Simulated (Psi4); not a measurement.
**Cl2Zn (ZnCl2): CCSD/def2-SVPD**

What is the energy change on altering one bond length of Cl2Zn (ZnCl2) at CCSD/def2-SVPD? 

The calculation is run with Psi4 1.11.

### Step 1. The structure to begin with

Cl2Zn: 3 atoms, total charge 0, spin state singlet. SMILES: `[Cl][Zn][Cl]`. The shape comes from GFN2-xTB, which is rough for such elements, and wasn't checked as a minimum.

Bond lengths: Zn1–Cl2 2.145 Å, Zn1–Cl3 2.146 Å. Angles: Cl2–Zn1–Cl3 178.1°.

### Step 2. A single-point energy at CCSD/def2-SVPD

Input file run_ase.py:

```python
import numpy as np
from ase.calculators.psi4 import Psi4
from ase import Atoms

a = Atoms(['Zn', 'Cl', 'Cl'], positions=[
    [-0.020200, -0.011640, 0.000100],
    [-0.007360, -0.015790, 2.144600],
    [0.027560, 0.027430, -2.144700],
])
calc = Psi4(atoms=a, method='ccsd', basis='def2-SVPD', memory='1600MB', num_threads=1, charge=0, multiplicity=1, label='cl2zn')
calc.psi4.set_options({'puream': True, 'e_convergence': 1e-09, 'd_convergence': 1e-08, 'scf_type': 'pk', 'num_frozen_docc': 15})
a.calc = calc

print(f'energy: {a.get_potential_energy():.6f} eV')
```

On the command line:

```
$ python run_ase.py
```

cl2zn.dat (excerpt; [...] marks lines left out):

```text
[...]
  Running in c1 symmetry.
[...]
  Nuclear repulsion =  287.274611560907999
[...]
  Multiplicity = 1
[...]
  Nalpha       = 32
  Nbeta        = 32
[...]
    Number of basis functions: 88
[...]
   @RHF iter   1: -2694.81689004571945   -2.47595e+00   2.41986e-02 DIIS/ADIIS
[...]
   @RHF iter  12: -2696.41603485449104   -6.82121e-12   4.34312e-09 DIIS
[...]
    Orbital Energies [Eh]
    ---------------------
    Doubly Occupied:
       1A   -353.395824     2A   -104.794406     3A   -104.794293
       4A    -44.463273     5A    -39.041458     6A    -39.041457
       7A    -39.037670     8A    -10.554212     9A    -10.554099
      10A     -8.028719    11A     -8.028604    12A     -8.026605
      13A     -8.026604    14A     -8.026493    15A     -8.026493
      16A     -5.749101    17A     -3.957419    18A     -3.957419
      19A     -3.956621    20A     -1.081743    21A     -1.064609
      22A     -0.901334    23A     -0.901334    24A     -0.900816
      25A     -0.900809    26A     -0.884989    27A     -0.528541
      28A     -0.497265    29A     -0.470104    30A     -0.470098
      31A     -0.457037    32A     -0.457034
[...]
  @RHF Final Energy: -2696.41603485449104
   => Energetics <=
    Nuclear Repulsion Energy =            287.2746115609079993
    One-Electron Energy =               -4325.4283179547819600
    Two-Electron Energy =                1341.7376715393834274
    Total Energy =                      -2696.4160348544905901
[...]
 Multipole Moments:
 ------------------------------------------------------------------------------------
     Multipole            Electronic (a.u.)      Nuclear  (a.u.)        Total (a.u.)
 ------------------------------------------------------------------------------------
 L = 1.  Multiply by 2.5417464519 to convert [e a0] to [Debye]
 Dipole X            :         -0.0853660            0.0322763           -0.0530897
 Dipole Y            :         -0.0491964            0.0185988           -0.0305976
 Dipole Z            :          0.0014077           -0.0001598            0.0012479
 Magnitude           :                                                    0.0612886
[...]
      * MP2 total energy                      = -2697.073376157501571
[...]
      * CCSD total energy                     = -2697.068753064283101
```

On the terminal:

```text
energy: -73390.978974 eV
```

Wall time 17 s (1 thread of AMD EPYC 9R45 (Zen 5), shared host); peak memory 0.54 GiB.

### Step 3. The distorted shape at the same level

Input file job.dat:

```
memory 1600 mb

molecule m {
  0 1
  Zn    -0.034528    -0.023361     0.643546
  Cl    -0.021688    -0.027511     2.788046
  Cl     0.027560     0.027430    -2.144700
  symmetry c1
}

set basis def2-SVPD
set puream true
set e_convergence 1e-09
set d_convergence 1e-08
set scf_type pk
set num_frozen_docc 15

energy("ccsd")
```

On the command line:

```
$ psi4 job.dat job.out -n 1
```

job.out (excerpt; [...] marks lines left out):

```text
[...]
  Running in c1 symmetry.
[...]
  Nuclear repulsion =  253.597335235244657
[...]
  Multiplicity = 1
[...]
  Nalpha       = 32
  Nbeta        = 32
[...]
    Number of basis functions: 88
[...]
   @RHF iter   1: -2694.78524485604112   -3.03078e+00   2.38077e-02 ADIIS/DIIS
[...]
   @RHF iter  14: -2696.36267768230346    4.09273e-12   1.95394e-09 DIIS
[...]
    Orbital Energies [Eh]
    ---------------------
    Doubly Occupied:
       1A   -353.434055     2A   -104.818695     3A   -104.758337
       4A    -44.499259     5A    -39.077663     6A    -39.077663
       7A    -39.074356     8A    -10.578303     9A    -10.514300
      10A     -8.052835    11A     -8.050542    12A     -8.050542
      13A     -7.988495    14A     -7.986859    15A     -7.986859
      16A     -5.786331    17A     -3.996074    18A     -3.996074
      19A     -3.992884    20A     -1.096595    21A     -1.003773
      22A     -0.940058    23A     -0.940058    24A     -0.936509
      25A     -0.936505    26A     -0.925474    27A     -0.537706
      28A     -0.485348    29A     -0.485348    30A     -0.431429
      31A     -0.415070    32A     -0.415069
[...]
  @RHF Final Energy: -2696.36267768230346
   => Energetics <=
    Nuclear Repulsion Energy =            253.5973352352446568
    One-Electron Energy =               -4257.3818862419102516
    Two-Electron Energy =                1307.4218733243621955
    Total Energy =                      -2696.3626776823030013
[...]
 Multipole Moments:
 ------------------------------------------------------------------------------------
     Multipole            Electronic (a.u.)      Nuclear  (a.u.)        Total (a.u.)
 ------------------------------------------------------------------------------------
 L = 1.  Multiply by 2.5417464519 to convert [e a0] to [Debye]
 Dipole X            :          0.1397506           -0.0469804            0.0927702
 Dipole Y            :          1.5535417           -0.3428704            1.2106713
 Dipole Z            :          0.0000000           -0.0000000            0.0000000
 Magnitude           :                                                    1.2142205
[...]
      * MP2 total energy                      = -2697.016738162070851
[...]
      * CCSD total energy                     = -2697.014577257083147
[...]
```

Wall time 20 s (1 thread of AMD EPYC 9R45 (Zen 5), shared host); peak memory 0.53 GiB.

### Step 4. What came out

Level: CCSD/def2-SVPD, 15 core orbitals frozen.

| quantity | value |
| --- | --- |
| first shape: total energy | -2697.06875 Eh |
| first shape: HOMO energy (Hartree–Fock orbitals) | -12.44 eV |
| first shape: LUMO energy (Hartree–Fock orbitals) | 0.60 eV |
| first shape: HOMO–LUMO gap (Hartree–Fock orbitals) | 13.04 eV |
| first shape: correlation energy (15 core orbitals frozen) | -652.7 mEh |
| first shape: T1 diagnostic | 0.012 |
| distorted shape: total energy | -2697.01458 Eh |
| distorted shape: HOMO energy (Hartree–Fock orbitals) | -11.29 eV |
| distorted shape: LUMO energy (Hartree–Fock orbitals) | -0.86 eV |
| distorted shape: HOMO–LUMO gap (Hartree–Fock orbitals) | 10.44 eV |
| distorted shape: correlation energy (15 core orbitals frozen) | -651.9 mEh |
| distorted shape: T1 diagnostic | 0.014 |
| energy change with the Zn1–Cl3 bond stretched from 2.146 to 2.789 Å | 1.474 eV |

With the Zn1–Cl3 bond stretched from 2.146 to 2.789 Å the energy rises by 1.47 eV (34 kcal/mol). The first shape isn't relaxed at this level, so the change isn't measured from a minimum.
